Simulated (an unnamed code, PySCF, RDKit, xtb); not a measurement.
**CH5NSSi: which of the isomers drawn lies lowest?**

A sample of isomers of CH5NSSi is drawn. Aim: find which of them has the lowest free energy at 298.15 K, then its properties. The sample is small against all isomers, and the most stable one of this formula need not be in it.

Plan: many cheap relaxations first (GFN2-xTB), then density-functional screening, relaxation at PBE0-D4/def2-SVP, vibrations and a final energy. The numbers are computed, not measured.

1 further run of the same task is left out (set aside as unsound or not needed).

## (1) Possible bonding patterns

Isomers were drawn by moving bonds and hydrogen atoms under normal valences; this is a sample, not all of them. O–O, O–halogen and N–halogen bonds and N–N–N chains are not drawn. That gives 12 candidates.

```csv
label,SMILES,spin
c053,C[Si]SN,singlet
c219,CS[Si]N,singlet
c258,[SiH]NCS,singlet
c262,NSC[SiH],singlet
c377,NC[Si]S,singlet
c383,N=C[SiH2]S,singlet
c386,NCS[SiH],singlet
c600,CNS[SiH],singlet
c814,N[C@H]([SiH])S,singlet
c872,N[Si]CS,singlet
c905,CN[Si]S,singlet
c911,C=N[SiH2]S,singlet
```

Candidates are built by distance geometry, with a force field where one applies, in up to four conformers (letters a to d).

## (2) First filter: tight binding

All 59 starts are relaxed the same way. One of them, c136b (drawn by moving bonds of c054a, generation 2, embedded by distance geometry and MMFF94), in full:

The input, start.xyz:

```xyz
9
c136b
C      0.281740    -1.364917     1.372569
N     -1.472829    -1.715514    -0.208302
S     -0.370488    -2.805497     0.452378
Si    -1.431353    -0.605779     1.059385
H      0.545765    -1.523958     2.372809
H      1.107843    -0.812383     0.831210
H     -1.471448     0.779378     0.458111
H     -2.459560    -0.928072     2.036615
H     -1.088592    -1.310228    -1.076510
```

The run is started by

```sh
xtb start.xyz --gfn 2 --opt
```

Standard output, cut to the lines that bear on the results:

```text
* xtb version 6.7.1
[...]
          :  # basis functions                  33          :
[...]
          :  # electrons                        24          :
[...]
          :  Hamiltonian                  GFN2-xTB          :
[...]
          :  net charge                          0          :
          :  unpaired electrons                  0          :
[...]
   *** convergence criteria satisfied after 12 iterations ***
[...]
   *** GEOMETRY OPTIMIZATION CONVERGED AFTER 23 ITERATIONS ***
[...]
   *** convergence criteria satisfied after 3 iterations ***
[...]
         ::                     SUMMARY                     ::
         :::::::::::::::::::::::::::::::::::::::::::::::::::::
         :: total energy             -12.564469413154 Eh    ::
         :: gradient norm              0.000479189953 Eh/a0 ::
         :: HOMO-LUMO gap              2.229049816931 eV    ::
         ::.................................................::
         :: SCC energy               -12.674069778842 Eh    ::
         :: -> isotropic ES            0.027054660345 Eh    ::
         :: -> anisotropic ES          0.000289651491 Eh    ::
         :: -> anisotropic XC          0.007923985641 Eh    ::
         :: -> dispersion             -0.005969332788 Eh    ::
         :: repulsion energy           0.109600365688 Eh    ::
         :: add. restraining           0.000000000000 Eh    ::
         :: total charge              -0.000000000000 e     ::
         :::::::::::::::::::::::::::::::::::::::::::::::::::::
[...]
        12        2.0000           -0.3329173              -9.0591 (HOMO)
        13                         -0.2510012              -6.8301 (LUMO)
[...]
          | TOTAL ENERGY              -12.564469413154 Eh   |
          | GRADIENT NORM               0.000479189953 Eh/α |
          | HOMO-LUMO GAP               2.229049816931 eV   |
           -------------------------------------------------
[...]
```

## (3) The minima found

59 of the 59 relaxations converged; 5 ended on a minimum already found. 54 distinct structures remain, the lowest 22 here:

```csv
label,start,SMILES after,spin,energy (kcal/mol)
c025a,drawn,C1N[SiH2]S1,singlet,0.0
c911a,drawn,C=N[SiH2]S,singlet,12.9
c911b,drawn,C=N[SiH2]S,singlet,13.8
c949a,drawn,C[Si](=N)S,singlet,15.0
c949b,drawn,C[Si](=N)S,singlet,15.3
c905b,drawn,CN[Si]S,singlet,17.5
c905a,drawn,CN[Si]S,singlet,18.9
c905d,drawn,CN[Si]S,singlet,19.7
c905c,drawn,CN[Si]S,singlet,22.2
c219b,drawn,CS[Si]N,singlet,23.8
c530a,drawn,C=NS[SiH3],singlet,25.4
c280a,drawn,[SiH3]N1CS1,singlet,26.2
c290b,drawn,N=[SiH]CS,singlet,30.5
c290a,drawn,N=[SiH]CS,singlet,30.7
c054a,drawn,C1NS[SiH2]1,singlet,31.2
c136b,drawn,C1[SiH2]NS1,singlet,31.9
c041a,drawn,S[SiH]1CN1,singlet,32.0
c383b,drawn,N=C[SiH2]S,singlet,35.9
c383a,drawn,N=C[SiH2]S,singlet,36.0
c258c,drawn,[SiH]NCS,singlet,43.7
c113a,drawn,SC1N[SiH2]1,singlet,44.7
c113b,drawn,SC1N[SiH2]1,singlet,45.0
```

## (4) Single points on the low minima

A choice of the minima (the low ones first, few conformers of a pattern, up to a cap) and the lowest that fell apart get a single point at r2SCAN-D4/def2-SVP on the tight-binding geometry, and one at HF/STO-3G for comparison. The lowest singlets are also tried as triplets at the same geometry (label ending in t). Within 30 kcal/mol but not screened, among others: c905d, c905c. The first, c219b:

The input, input.yaml:

```yaml
crystal:
  periodic: [false, false, false]
  atoms:
    - {symbol: C, position_ang: [-2.314223, 1.692305, 3.460798]}
    - {symbol: "N", position_ang: [1.420972, -0.265669, 2.199713]}
    - {symbol: S, position_ang: [-0.788564, 0.788183, 3.856186]}
    - {symbol: Si, position_ang: [-0.009041, 0.578283, 1.819054]}
    - {symbol: H, position_ang: [-3.164788, 1.068337, 3.722916]}
    - {symbol: H, position_ang: [-2.333659, 2.602124, 4.054595]}
    - {symbol: H, position_ang: [-2.339327, 1.934693, 2.400700]}
    - {symbol: H, position_ang: [1.698435, -0.525956, 3.134858]}
    - {symbol: H, position_ang: [2.090597, -0.554963, 1.508993]}
basis:
  gaussian:
    orbitals: def2-SVP
hamiltonian:
  xc: {name: r2SCAN}
  dispersion: d4
scf:
  lower_state_search: off
output: {orbitals: {seedname: orbitals}}
```

The run is started by

```sh
dft run input.yaml --threads 2 --pin off --max-ram 5220MiB --events-out events.jsonl --progress --plain --runs-dir runs
```

Standard output, cut to the lines that bear on the results:

```text
Warning: RAYON_NUM_THREADS=2 ignored (pool sized by the plan → 2); use --threads N
Functional definition: r2SCAN
  name "r2SCAN"
[...]
1021 factors; their error is unknown
[...]
mean field -21311.43770054 eV, -783.1808900837 hartree, gradient 3.5e-6 eV, S^2 0.000000; 0 other end points of the search recorded, 0 dependent functions left out
reference -21311.43770987 eV, -783.1808904265 hartree; 24, 24 occupied and 65, 65 virtual orbitals, 1021 factors
Total energy: -21311.48569825 eV, -783.1826539670 hartree
Checks for a lower state left out: stability, starts, cluster_reference, orbital_swaps, neighbouring_geometries, increment
```

It took 0.99 s on 2 threads of AMD EPYC 7B13 (Zen 3), shared host.

Relative energies in kcal/mol, each column from its lowest structure that stays in one piece:

```csv
label,SMILES,spin,GFN2-xTB,HF/STO-3G,r2SCAN-D4/def2-SVP
c219b,CS[Si]N,singlet,23.8,1.4,0.0
c905b,CN[Si]S,singlet,17.5,3.7,1.8
c905a,CN[Si]S,singlet,18.9,5.7,4.6
c949a,C[Si](=N)S,singlet,15.0,41.6,6.4
c949b,C[Si](=N)S,singlet,15.3,41.7,7.5
c025a,C1N[SiH2]S1,singlet,0.0,0.0,11.2
c911a,C=N[SiH2]S,singlet,12.9,21.7,14.4
c911b,C=N[SiH2]S,singlet,13.8,23.1,16.4
c530a,C=NS[SiH3],singlet,25.4,30.6,40.4
c280a,[SiH3]N1CS1,singlet,26.2,38.7,53.7
c219bt,CS[Si]N,triplet,–,–,66.4
c905bt,CN[Si]S,triplet,–,–,68.1
```

Measured from c219b, GFN2-xTB misplaces c280a by 51 kcal/mol against r2SCAN-D4/def2-SVP, so minima dropped on its energies alone could hide the lowest isomer.

## (5) Refinement at PBE0-D4/def2-SVP

4 candidates are relaxed at PBE0-D4/def2-SVP (chosen among the lowest in one piece). The first, c219b:

The input, input.yaml:

```yaml
crystal:
  periodic: [false, false, false]
  atoms:
    - symbol: C
      position_ang: [-2.314223, 1.692305, 3.460798]
    - symbol: "N"
      position_ang: [1.420972, -0.265669, 2.199713]
    - symbol: S
      position_ang: [-0.788564, 0.788183, 3.856186]
    - symbol: Si
      position_ang: [-0.009041, 0.578283, 1.819054]
    - symbol: H
      position_ang: [-3.164788, 1.068337, 3.722916]
    - symbol: H
      position_ang: [-2.333659, 2.602124, 4.054595]
    - symbol: H
      position_ang: [-2.339327, 1.934693, 2.400700]
    - symbol: H
      position_ang: [1.698435, -0.525956, 3.134858]
    - symbol: H
      position_ang: [2.090597, -0.554963, 1.508993]
basis:
  gaussian: {orbitals: def2-SVP}
magnetization: {spin_polarized: false, initial_magnetization: 0}
hamiltonian: {xc: pbe0, dispersion: d4}
scf: {lower_state_search: off}
relax: {f_tol: 0.003}
```

The run is started by

```sh
dft run input.yaml --threads 2 --pin off --max-ram 5220MiB --events-out events.jsonl --progress --plain --runs-dir runs
```

Standard output, cut to the lines that bear on the results:

```text
Warning: RAYON_NUM_THREADS=2 ignored (pool sized by the plan → 2); use --threads N
[...]
Functional definition: PBE0
  name "PBE0"
[...]
945 factors; integrals over basis functions are off by at most 3.2e-4 eV
[...]
mean field -21304.29575852 eV, -782.9184285552 hartree, gradient 7.1e-6 eV, S^2 0.000000; 0 other end points of the search recorded, 0 dependent functions left out
[...]
Atom 5 at    -2.310526     2.630186     4.035351 Å, force     0.000116    -0.000951     0.000155 eV/Å
Atom 6 at    -2.418832     1.924634     2.393856 Å, force     0.000713    -0.000971     0.000519 eV/Å
Atom 7 at     1.732954    -0.591570     3.142951 Å, force    -0.000465     0.000139    -0.000321 eV/Å
Atom 8 at     2.108288    -0.532840     1.503828 Å, force    -0.001434     0.000301     0.001788 eV/Å
Dipole moment:     0.163338    -0.088681    -0.031860 e Å
Checks for a lower state left out: stability, starts, cluster_reference, orbital_swaps, neighbouring_geometries, increment
```

Wall time 14 s (2 threads of AMD EPYC 7B13 (Zen 3), shared host).

Energy change by step (eV): 0.0000, -0.0260, -0.0321, -0.0331, -0.0309, -0.0347, -0.0354, -0.0354, -0.0354, -0.0354, -0.0354.

After the run. Bond lengths: C1–S3 1.820 Å, N2–Si4 1.720 Å, S3–Si4 2.156 Å, C1–H5 1.098 Å, C1–H6 1.098 Å, C1–H7 1.101 Å, N2–H8 1.016 Å, N2–H9 1.014 Å. Some angles: C1–S3–Si4 100.7°, N2–Si4–S3 97.5°, S3–C1–H5 109.3°, S3–C1–H6 109.3°, S3–C1–H7 111.0°, Si4–N2–H8 127.8°, Si4–N2–H9 120.3°, H5–C1–H6 109.1°, H5–C1–H7 109.0°, H6–C1–H7 109.0°.

## (6) The relaxed candidates

```csv
label,spin,r2SCAN-D4/def2-SVP (kcal/mol),"PBE0-D4/def2-SVP, relaxed (kcal/mol)",time
c219b,singlet,0.0,0.0,14 s
c905b,singlet,1.8,1.7,10 s
c905a,singlet,4.6,4.3,10 s
c949a,singlet,6.4,9.9,15 s
```

c219b: Bond lengths: C1–S3 1.820 Å, N2–Si4 1.720 Å, S3–Si4 2.156 Å, C1–H5 1.098 Å, C1–H6 1.098 Å, C1–H7 1.101 Å, N2–H8 1.016 Å, N2–H9 1.014 Å. Some angles: C1–S3–Si4 100.7°, N2–Si4–S3 97.5°, S3–C1–H5 109.3°, S3–C1–H6 109.3°, S3–C1–H7 111.0°, Si4–N2–H8 127.8°, Si4–N2–H9 120.3°, H5–C1–H6 109.1°, H5–C1–H7 109.0°, H6–C1–H7 109.0°.

c905b: Bond lengths: C1–N2 1.445 Å, N2–Si4 1.723 Å, S3–Si4 2.176 Å, C1–H5 1.104 Å, C1–H6 1.104 Å, C1–H7 1.102 Å, N2–H8 1.017 Å, S3–H9 1.349 Å. Some angles: C1–N2–Si4 124.2°, N2–Si4–S3 96.6°, C1–N2–H8 113.4°, Si4–N2–H8 122.4°, N2–C1–H5 112.2°, N2–C1–H6 112.2°, N2–C1–H7 109.6°, Si4–S3–H9 94.1°, H5–C1–H6 107.8°, H5–C1–H7 107.4°.

c905a: Bond lengths: C1–N2 1.446 Å, N2–Si4 1.725 Å, S3–Si4 2.177 Å, C1–H5 1.104 Å, C1–H6 1.104 Å, C1–H7 1.101 Å, N2–H8 1.017 Å, S3–H9 1.354 Å. Some angles: C1–N2–Si4 123.7°, N2–Si4–S3 100.8°, C1–N2–H8 113.3°, Si4–N2–H8 123.0°, N2–C1–H5 112.2°, N2–C1–H6 112.2°, N2–C1–H7 109.6°, Si4–S3–H9 100.8°, H5–C1–H6 107.9°, H5–C1–H7 107.4°.

c949a: Bond lengths: C1–Si4 1.853 Å, N2–Si4 1.597 Å, S3–Si4 2.136 Å, C1–H5 1.101 Å, C1–H6 1.101 Å, C1–H7 1.099 Å, N2–H8 1.016 Å, S3–H9 1.351 Å. Some angles: C1–Si4–N2 121.0°, C1–Si4–S3 108.1°, N2–Si4–S3 130.9°, Si4–C1–H5 110.8°, Si4–C1–H6 110.8°, Si4–C1–H7 108.7°, Si4–N2–H8 124.0°, Si4–S3–H9 94.4°, H5–C1–H6 107.8°, H5–C1–H7 109.3°.

## (7) Harmonic analysis of the finalists

The lowest few in one piece go on as finalists. Harmonic vibrations at PBE0-D4/def2-SVP test each finalist and give the zero-point energy and the thermal terms. The first, c219b:

The input, input.yaml:

```yaml
basis:
  gaussian: {orbitals: def2-SVP}
crystal:
  periodic: [false, false, false]
  atoms:
    - symbol: C
      position_ang: [-2.326043, 1.691303, 3.465535]
    - symbol: N
      position_ang: [1.443142, -0.270762, 2.223427]
    - symbol: S
      position_ang: [-0.800274, 0.757225, 3.800821]
    - symbol: Si
      position_ang: [0.025602, 0.614301, 1.814324]
    - symbol: H
      position_ang: [-3.193910, 1.094860, 3.777721]
    - symbol: H
      position_ang: [-2.310526, 2.630186, 4.035351]
    - symbol: H
      position_ang: [-2.418832, 1.924634, 2.393856]
    - symbol: H
      position_ang: [1.732954, -0.591570, 3.142951]
    - symbol: H
      position_ang: [2.108288, -0.532840, 1.503828]
hamiltonian: {xc: pbe0, dispersion: d4}
phonons: {}
scf: {lower_state_search: "off"}
```

The run is started by

```sh
dft run input.yaml --threads 2 --pin off --max-ram 5220MiB --events-out events.jsonl --progress --plain --runs-dir runs
```

Standard output, cut to the lines that bear on the results:

```text
Warning: RAYON_NUM_THREADS=2 ignored (pool sized by the plan → 2); use --threads N
[... 2 set-up lines as earlier in the session ...]
[...]
945 factors; integrals over basis functions are off by at most 3.5e-4 eV
[...]
mean field -21304.33176790 eV, -782.9197518755 hartree, gradient 7.3e-6 eV, S^2 0.000000; 0 other end points of the search recorded, 0 dependent functions left out
[...]
Atom 7 at     1.732954    -0.591570     3.142951 Å, force    -0.000454     0.000126    -0.000285 eV/Å
Atom 8 at     2.108288    -0.532840     1.503828 Å, force    -0.001423     0.000297     0.001775 eV/Å
Dipole moment:     0.163338    -0.088681    -0.031860 e Å
Vibrations: 80.91 113.23 165.73 284.37 468.64 496.26 498.18 738.97 772.34 867.30 968.98 975.79 1335.72 1441.40 1458.28 1539.05 3060.95 3171.73 3187.62 3584.98 3696.94 cm⁻¹, zero-point energy 1.792029 eV
Checks for a lower state left out: stability, starts, cluster_reference, orbital_swaps, neighbouring_geometries, increment
```

Wall time 50 s (2 threads of AMD EPYC 7B13 (Zen 3), shared host).

## (8) Zero-point energy and free-energy terms

At 298.15 K and 1 atm, ideal gas, rigid rotor and harmonic oscillator:

```csv
label,SMILES,spin,point group,lowest mode (cm⁻¹),zero-point (kcal/mol),G − E (kcal/mol)
c219b,CS[Si]N,singlet,Cs,81,41.3,22.3
c905b,CN[Si]S,singlet,Cs,144,40.8,22.2
c905a,CN[Si]S,singlet,Cs,147,40.6,21.9
c949a,C[Si](=N)S,singlet,Cs,97,38.4,19.5
```

## (9) Last filter: a higher level

Each finalist gets a single point at CCSD(T)/def2-SVP + MP2/def2-TZVPP - MP2/def2-SVP.

c219b, CCSD(T)/def2-SVP:

The input, input.yaml:

```yaml
crystal:
  periodic: [false, false, false]
  atoms:
    - {symbol: C, position_ang: [-2.326043, 1.691303, 3.465535]}
    - {symbol: "N", position_ang: [1.443142, -0.270762, 2.223427]}
    - {symbol: S, position_ang: [-0.800274, 0.757225, 3.800821]}
    - {symbol: Si, position_ang: [0.025602, 0.614301, 1.814324]}
    - {symbol: H, position_ang: [-3.193910, 1.094860, 3.777721]}
    - {symbol: H, position_ang: [-2.310526, 2.630186, 4.035351]}
    - {symbol: H, position_ang: [-2.418832, 1.924634, 2.393856]}
    - {symbol: H, position_ang: [1.732954, -0.591570, 3.142951]}
    - {symbol: H, position_ang: [2.108288, -0.532840, 1.503828]}
basis:
  gaussian: {orbitals: def2-SVP}
correlation: {method: ccsd_t, frozen_orbitals: {H: 0, S: 5, C: 1, "N": 1, Si: 5}}
```

The run is started by

```sh
dft run input.yaml --threads 2 --pin off --max-ram 5220MiB --events-out events.jsonl --progress --plain --runs-dir runs
```

Standard output, cut to the lines that bear on the results:

```text
Warning: RAYON_NUM_THREADS=2 ignored (pool sized by the plan → 2); use --threads N
Functional definition: HF
  name "HF"
[...]
877 factors; integrals over basis functions are off by at most 1.2e-3 eV
[...]
mean field -21263.78190485 eV, -781.4295718942 hartree, gradient 2.0e-6 eV, S^2 0.000000; 0 other end points of the search recorded, 0 dependent functions left out
12 core orbitals not correlated: weight in the atoms' cores, before any rotation towards them, 1.000 or more for the frozen orbitals, at most 0.000 for the correlated occupied ones
reference -21263.78190485 eV, -781.4295718942 hartree; 12, 12 occupied and 65, 65 virtual orbitals, 877 factors
second order -14.36511249 eV of doubles, -0.00000000 eV of singles
cycle   1  -15.19219187 eV  change   -8.3e-1 eV  update   9.8e-2
[...]
cycle   9  -15.71859711 eV  change   -2.1e-6 eV  update   2.1e-5
perturbative correction -0.49809638 eV, -0.0183047045 hartree
Total energy: -21279.99859834 eV, -782.0255243880 hartree
```

Wall time 2.6 s (2 threads of AMD EPYC 7B13 (Zen 3), shared host).

## (10) c219b at MP2/def2-TZVPP

Edit input.yaml of step 9 so:

```diff
@@ -4,3 +4,3 @@
     - {symbol: C, position_ang: [-2.326043, 1.691303, 3.465535]}
-    - {symbol: "N", position_ang: [1.443142, -0.270762, 2.223427]}
+    - {symbol: N, position_ang: [1.443142, -0.270762, 2.223427]}
     - {symbol: S, position_ang: [-0.800274, 0.757225, 3.800821]}
@@ -13,3 +13,6 @@
 basis:
-  gaussian: {orbitals: def2-SVP}
-correlation: {method: ccsd_t, frozen_orbitals: {H: 0, S: 5, C: 1, "N": 1, Si: 5}}
+  gaussian:
+    orbitals: def2-TZVPP
+correlation:
+  method: mp2
+  frozen_orbitals: {H: 0, S: 5, C: 1, "N": 1, Si: 5}
```

The run is started by

```sh
dft run input.yaml --threads 2 --pin off --max-ram 5220MiB --events-out events.jsonl --progress --plain --runs-dir runs
```

Standard output, cut to the lines that bear on the results:

```text
Warning: RAYON_NUM_THREADS=2 ignored (pool sized by the plan → 2); use --threads N
[... 2 set-up lines as earlier in the session ...]
[...]
1253 factors; integrals over basis functions are off by at most 1.2e-3 eV
[...]
mean field -21273.46320555 eV, -781.7853531327 hartree, gradient 1.2e-6 eV, S^2 0.000000; 0 other end points of the search recorded, 0 dependent functions left out
12 core orbitals not correlated: weight in the atoms' cores, before any rotation towards them, 1.000 or more for the frozen orbitals, at most 0.000 for the correlated occupied ones
reference -21273.46320555 eV, -781.7853531327 hartree; 12, 12 occupied and 192, 192 virtual orbitals, 1253 factors
second order -18.25663264 eV of doubles, -0.00000000 eV of singles
Total energy: -21291.71983819 eV, -782.4562720073 hartree
```

Wall time 3.3 s (2 threads of AMD EPYC 7B13 (Zen 3), shared host).

## (11) c905b at CCSD(T)/def2-SVP

The input, input.yaml:

```yaml
basis:
  gaussian: {orbitals: def2-SVP}
crystal:
  periodic: [false, false, false]
  atoms:
    - {symbol: C, position_ang: [-2.075526, 1.115283, 3.443943]}
    - {symbol: N, position_ang: [-0.809929, 0.593117, 2.983290]}
    - {symbol: S, position_ang: [1.868661, -0.063827, 2.005761]}
    - {symbol: Si, position_ang: [0.518978, 1.572672, 2.490736]}
    - {symbol: H, position_ang: [-2.302279, 0.805711, 4.478987]}
    - {symbol: H, position_ang: [-2.916146, 0.795464, 2.803918]}
    - {symbol: H, position_ang: [-2.049427, 2.216467, 3.427639]}
    - {symbol: H, position_ang: [-0.770496, -0.423520, 2.974711]}
    - {symbol: H, position_ang: [2.877500, 0.750608, 1.631573]}
correlation: {method: ccsd_t, frozen_orbitals: {H: 0, S: 5, C: 1, "N": 1, Si: 5}}
```

The run is started by

```sh
dft run input.yaml --threads 2 --pin off --max-ram 5220MiB --events-out events.jsonl --progress --plain --runs-dir runs
```

Standard output, cut to the lines that bear on the results:

```text
Warning: RAYON_NUM_THREADS=2 ignored (pool sized by the plan → 2); use --threads N
[... 2 set-up lines as earlier in the session ...]
[...]
879 factors; integrals over basis functions are off by at most 1.4e-3 eV
[...]
mean field -21263.76743149 eV, -781.4290400082 hartree, gradient 1.9e-6 eV, S^2 0.000000; 0 other end points of the search recorded, 0 dependent functions left out
12 core orbitals not correlated: weight in the atoms' cores, before any rotation towards them, 1.000 or more for the frozen orbitals, at most 0.000 for the correlated occupied ones
reference -21263.76743149 eV, -781.4290400082 hartree; 12, 12 occupied and 65, 65 virtual orbitals, 879 factors
second order -14.31141433 eV of doubles, -0.00000000 eV of singles
cycle   1  -15.17184548 eV  change   -8.6e-1 eV  update   1.0e-1
[...]
cycle  10  -15.71320191 eV  change    7.6e-6 eV  update   1.6e-5
perturbative correction -0.49306910 eV, -0.0181199551 hartree
Total energy: -21279.97370250 eV, -782.0246094828 hartree
```

Wall time 2.8 s (2 threads of AMD EPYC 7B13 (Zen 3), shared host).

## (12) Putting it together

Energies in kcal/mol from c219b; G adds the thermal terms to the CCSD(T)/def2-SVP + MP2/def2-TZVPP - MP2/def2-SVP energy. The columns left of the relaxed level are at the tight-binding geometries.

```csv
label,SMILES,spin,GFN2-xTB,HF/STO-3G,r2SCAN-D4/def2-SVP,PBE0-D4/def2-SVP,HF/def2-SVP,MP2/def2-SVP,CCSD(T)/def2-SVP + MP2/def2-TZVPP - MP2/def2-SVP,G,share at equilibrium,T1
c219b,CS[Si]N,singlet,0.0,0.0,0.0,0.0,0.0,0.0,0.0,0.0,99.5 %,0.014
c949a,C[Si](=N)S,singlet,-8.8,40.2,6.4,9.9,13.5,6.2,6.0,3.3,0.4 %,0.016
c905b,CN[Si]S,singlet,-6.3,2.3,1.8,1.7,0.3,1.6,4.2,4.1,0.1 %,0.015
c905a,CN[Si]S,singlet,-4.9,4.3,4.6,4.3,2.8,4.2,6.5,6.1,< 0.1 %,0.015
```

Lowest found: c219b, `CS[Si]N`, a singlet of point group Cs. Bond lengths: C1–S3 1.820 Å, N2–Si4 1.721 Å, S3–Si4 2.156 Å, C1–H5 1.098 Å, C1–H6 1.098 Å, C1–H7 1.101 Å, N2–H8 1.016 Å, N2–H9 1.014 Å. Some angles: C1–S3–Si4 100.7°, N2–Si4–S3 97.5°, S3–C1–H5 109.3°, S3–C1–H6 109.3°, S3–C1–H7 111.0°, Si4–N2–H8 127.8°, Si4–N2–H9 120.3°, H5–C1–H6 109.1°, H5–C1–H7 109.0°, H6–C1–H7 109.0°.

```xyz
9

C    -2.3260    1.6913    3.4655
N     1.4431   -0.2708    2.2234
S    -0.8003    0.7572    3.8008
Si    0.0256    0.6143    1.8143
H    -3.1939    1.0949    3.7777
H    -2.3105    2.6302    4.0354
H    -2.4188    1.9246    2.3939
H     1.7330   -0.5916    3.1430
H     2.1083   -0.5328    1.5038
```

(Continued in part 2 of 2.)
